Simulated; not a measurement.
# C₂H₆AlF, SMILES C[CH2][AlH][F]: harmonic frequencies at the relaxed geometry

With the program through its Python package.

Interactive session:
```pycon
>>> import itertools
>>> import dft as az
>>> from ase import Atoms
>>> from ase.data import atomic_numbers, covalent_radii
>>> import numpy as np
>>> atoms = Atoms(['C', 'C', 'Al', 'F', 'H', 'H', 'H', 'H', 'H', 'H'], positions=[
...     (0.3004, 1.2357, -0.0991),
...     (-0.6546, 0.1041, 0.2419),
...     (0.227, -1.6409, -0.11),
...     (-0.5281, -3.1757, 0.2405),
...     (-0.281, 2.2257, 0.071),
...     (0.5256, 1.262, -1.1883),
...     (1.2023, 1.2587, 0.5098),
...     (-0.8895, 0.1774, 1.31),
...     (-1.5716, 0.167, -0.3282),
...     (1.7526, -1.6651, -0.6446),
... ])
>>> mol = az.Crystal.molecule_from_ase(atoms)
>>> model = (
...     mol.calculation()
...     .basis(gaussian='cc-pVDZ')
...     .functional('b3lyp')
... )
>>> symbols = [site.symbol for site in mol.cartesian_sites]
>>> start = np.array([site.position_ang for site in mol.cartesian_sites], dtype=float)
>>> data = model.relax(force_tolerance=0.003).run(threads=1).report
>>> end = np.array(data['positions_ang'])
>>> # pairs closer than 1.2 times the sum of covalent radii, before or after
>>> radius = [covalent_radii[atomic_numbers[s]] for s in symbols]
>>> span = lambda where, i, j: np.linalg.norm(where[i] - where[j])
>>> bonded = [(i, j) for i, j in itertools.combinations(range(len(symbols)), 2) if min(span(start, i, j), span(end, i, j)) < 1.2 * (radius[i] + radius[j])]
>>> print('pair        before    after (A)')
pair        before    after (A)
>>> for i, j in bonded:
...     print(f'{symbols[i]}{i}-{symbols[j]}{j}'.ljust(10), f'{span(start, i, j):8.4f} {span(end, i, j):8.4f}')
...
C0-C1        1.5195   1.5399
C0-H4        1.1606   1.1035
C0-H5        1.1125   1.1033
C0-H6        1.0884   1.1033
C1-Al2       1.9865   1.9667
C1-H7        1.0961   1.1073
C1-H8        1.0816   1.1073
Al2-F3       1.7460   1.6992
Al2-H9       1.6167   1.5868
>>> # frequencies need a stationary point, so they are taken at the relaxed geometry
>>> minimum = az.Crystal.molecule()
>>> for symbol, place in zip(symbols, end):
...     minimum = minimum.atom(symbol, place.tolist())
...
>>> vibrating = (
...     minimum.calculation()
...     .basis(gaussian='cc-pVDZ')
...     .functional('b3lyp')
...     .phonons(temperatures=(100, 500, 100))
... )
>>> vib = vibrating.run(threads=1).report['vibrations']
>>> sums = vib['harmonic_sums']
>>> modes = [m['omega_inv_cm'] for m in sums['modes_at_gamma'] if m['rigid_motion'] == 'no']
>>> print('frequencies (1/cm):', ' '.join(f'{w:.0f}' for w in modes))
frequencies (1/cm): 30 133 184 272 404 594 631 653 822 928 962 1023 1218 1241 1399 1420 1470 1481 1906 3002 3017 3033 3079 3087
>>> print('imaginary modes:', sum(w < 0 for w in modes), ' zero-point energy:', round(sums['zero_point_energy_ev'], 4), 'eV')
imaginary modes: 0  zero-point energy: 1.9831 eV
>>> print('T (K)   F_vib (eV)   S_vib (meV/K)   C_vib (meV/K)')
T (K)   F_vib (eV)   S_vib (meV/K)   C_vib (meV/K)
>>> for row in zip(sums['temperatures_k'], sums['vibrational_free_energy_ev'], vib['entropy_ev_per_k'], vib['heat_capacity_ev_per_k']):
...     print(f'{row[0]:6.1f} {row[1]:11.4f} {1000 * row[2]:13.4f} {1000 * row[3]:15.4f}')
...
 100.0      1.9718        0.2368          0.2374
 200.0      1.9367        0.4608          0.4310
 300.0      1.8800        0.6735          0.6323
 400.0      1.8022        0.8820          0.8230
 500.0      1.7038        1.0839          0.9876
>>> # all hydrogen replaced by deuterium
>>> heavier = vibrating.phonons(masses={'H': 2.014102}).run(threads=1).report['vibrations']['harmonic_sums']
>>> print('deuterated (1/cm):', ' '.join(f'{m["omega_inv_cm"]:.0f}' for m in heavier['modes_at_gamma'] if m['rigid_motion'] == 'no'))
deuterated (1/cm): 26 121 136 254 303 478 498 550 676 711 819 882 967 1011 1044 1060 1065 1137 1374 2168 2185 2242 2281 2286
>>> print('zero-point energy falls by', round(sums['zero_point_energy_ev'] - heavier['zero_point_energy_ev'], 4), 'eV')
zero-point energy falls by 0.4784 eV
```

The frequencies are harmonic and unscaled, in a modest basis. b3lyp holds the VWN-RPA fit, as in Gaussian; the form of ORCA and Turbomole is b3lyp5. Wall time of the script: 6.8 min on 1 thread of Arm Neoverse V1 (shared host), peak memory 0.25 GiB.
